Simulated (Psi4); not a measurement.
# SnTe (SMILES [Sn][Te]) at BP86/def2-QZVPD (density fitting, core potential, sweep point 6)

What is the vertical ionisation energy of SnTe at BP86/def2-QZVPD (density fitting, core potential, sweep point 6)? 

The calculation is run with Psi4 1.11.

**1. Starting point**

SnTe has 2 atoms, charge 0, and is taken as a singlet. SMILES: `[Sn][Te]`. The coordinates come from a PBE0-D4/def2-TZVP relaxation.

Bond lengths: Sn1–Te2 2.518 Å.

**2. The energy at BP86/def2-QZVPD (density fitting, core potential, sweep point 6)**

Input file input.inp:

```
memory 1.6 GB

molecule {
  0 1
  Sn     0.000000     0.000000     0.009440
  Te     0.000000     0.000000     2.527330
  symmetry c1
}

set globals {
  basis def2-QZVPD
  reference rks
  puream true
  scf_type df
  dft_radial_points 99
  dft_spherical_points 590
}

result, w = energy("bp86", return_wfn=True)
print_variables()
```

The run is started by

```bash
psi4 input.inp input.out -n 1
```

input.out:

```text
[...]
    !!!  WARNING: ECP capability is in beta. Please check occupations closely.  !!!
[...]
  Running in c1 symmetry.
[...]
  Nuclear repulsion =  110.968138891595729
[...]
  Multiplicity = 1
[...]
  Nalpha       = 23
  Nbeta        = 23
[...]
    Number of basis functions: 179
[...]
   @DF-RKS iter   1:  -481.19405119982775   -1.34113e+00   9.55520e-03 DIIS/ADIIS
[...]
   @DF-RKS iter  13:  -482.64388251631095   -1.62021e-08   4.09701e-07 DIIS
[...]
    Orbital Energies [Eh]
    ---------------------
    Doubly Occupied:
       1A     -6.027443     2A     -4.913969     3A     -4.199019
       4A     -4.199019     5A     -4.198935     6A     -3.295569
       7A     -3.295569     8A     -3.288271     9A     -1.482551
      10A     -1.481110    11A     -1.481110    12A     -1.480829
      13A     -1.480829    14A     -0.957602    15A     -0.957602
      16A     -0.953372    17A     -0.951982    18A     -0.951982
      19A     -0.560466    20A     -0.398955    21A     -0.226903
      22A     -0.219046    23A     -0.219046
[...]
  @DF-RKS Final Energy:  -482.64388251631095
   => Energetics <=
    Nuclear Repulsion Energy =            110.9681388915957285
    One-Electron Energy =               -1065.4932854713165398
    Two-Electron Energy =                 510.9447498558561165
    DFT Exchange-Correlation Energy =     -39.0634857924462153
    Empirical Dispersion Energy =           0.0000000000000000
    VV10 Nonlocal Energy =                  0.0000000000000000
    Total Energy =                       -482.6438825163109527
[...]
 Multipole Moments:
 ------------------------------------------------------------------------------------
     Multipole            Electronic (a.u.)      Nuclear  (a.u.)        Total (a.u.)
 ------------------------------------------------------------------------------------
 L = 1.  Multiply by 2.5417464519 to convert [e a0] to [Debye]
 Dipole X            :         -0.0000008            0.0000000           -0.0000008
 Dipole Y            :         -0.0000068            0.0000000           -0.0000068
 Dipole Z            :         -1.2217307            0.3755312           -0.8461995
 Magnitude           :                                                    0.8461995
[...]
```

Wall time 18 s (1 thread of Intel Xeon at 2.70GHz, shared host); peak memory 0.83 GiB.

**3. The doublet cation at the same level**

Input file job.in:

```
memory 1.6 GB

molecule {
  1 2
  Sn     0.000000     0.000000     0.009440
  Te     0.000000     0.000000     2.527330
  units angstrom
  symmetry c1
}

set basis def2-QZVPD
set reference uks
set puream true
set scf_type df
set dft_radial_points 99
set dft_spherical_points 590
set maxiter 100

energy("bp86")
print_variables()
```

The run is started by

```bash
psi4 job.in job.out -n 1
```

job.out:

```text
[...]
    !!!  WARNING: ECP capability is in beta. Please check occupations closely.  !!!
[...]
  Running in c1 symmetry.
[...]
  Nuclear repulsion =  110.968138891595729
[...]
  Multiplicity = 2
[...]
  Nalpha       = 23
  Nbeta        = 22
[...]
    Number of basis functions: 179
[...]
   @DF-UKS iter   1:  -481.07838220975765   -1.22546e+00   8.79344e-03 ADIIS/DIIS
[...]
   @DF-UKS iter  13:  -482.32205936913982   -4.06520e-07   8.31322e-07 DIIS
[...]
   @S^2 Observed:                7.540318380E-01
[...]
    Orbital Energies [Eh]
    ---------------------
    Alpha Occupied:
       1A     -6.273281     2A     -5.143687     3A     -4.453137
       4A     -4.441490     5A     -4.439920     6A     -3.527912
       7A     -3.523701     8A     -3.517108     9A     -1.734851
      10A     -1.732053    11A     -1.730053    12A     -1.721304
      13A     -1.720403    14A     -1.188584    15A     -1.187932
      16A     -1.183641    17A     -1.181743    18A     -1.179392
      19A     -0.806311    20A     -0.621984    21A     -0.466787
      22A     -0.444166    23A     -0.439197
    Alpha Virtual:
      24A     -0.339645    25A     -0.326687    26A     -0.218824
[...]
  @DF-UKS Final Energy:  -482.32205936913982
   => Energetics <=
    Nuclear Repulsion Energy =            110.9681388915957285
    One-Electron Energy =               -1054.6611007842830077
    Two-Electron Energy =                 500.2188789823132424
    DFT Exchange-Correlation Energy =     -38.8479764587657428
    Empirical Dispersion Energy =           0.0000000000000000
    VV10 Nonlocal Energy =                  0.0000000000000000
    Total Energy =                       -482.3220593691398221
[...]
 Multipole Moments:
 ------------------------------------------------------------------------------------
     Multipole            Electronic (a.u.)      Nuclear  (a.u.)        Total (a.u.)
 ------------------------------------------------------------------------------------
 L = 1.  Multiply by 2.5417464519 to convert [e a0] to [Debye]
 Dipole X            :          0.0001182            0.0000000            0.0001182
 Dipole Y            :          0.0003402            0.0000000            0.0003402
 Dipole Z            :         -1.1453421            0.3755312           -0.7698109
 Magnitude           :                                                    0.7698110
[...]
```

Run time: 23 s. Hardware: 1 thread of Intel Xeon at 2.70GHz, shared host; peak memory 0.81 GiB.

**4. What came out**

At BP86/def2-QZVPD (density fitting, core potential, sweep point 6):

```
                                          quantity          value
                        singlet SnTe: total energy  -482.64388 Eh
                       singlet SnTe: dipole moment         2.15 D
                         singlet SnTe: HOMO energy       -5.96 eV
                         singlet SnTe: LUMO energy       -3.40 eV
                       singlet SnTe: HOMO–LUMO gap        2.56 eV
                      doublet cation: total energy  -482.32206 Eh
doublet cation: HOMO energy (highest over α and β)      -11.73 eV
 doublet cation: LUMO energy (lowest over α and β)      -11.58 eV
                              doublet cation: ⟨S²⟩          0.754
vertical ionisation energy (to the doublet cation)       8.757 eV
```

**Reading.** The vertical ionisation energy comes to 8.76 eV (202 kcal/mol). −ε(HOMO) before ionisation, 5.96 eV, is 2.80 eV below this ionisation energy.
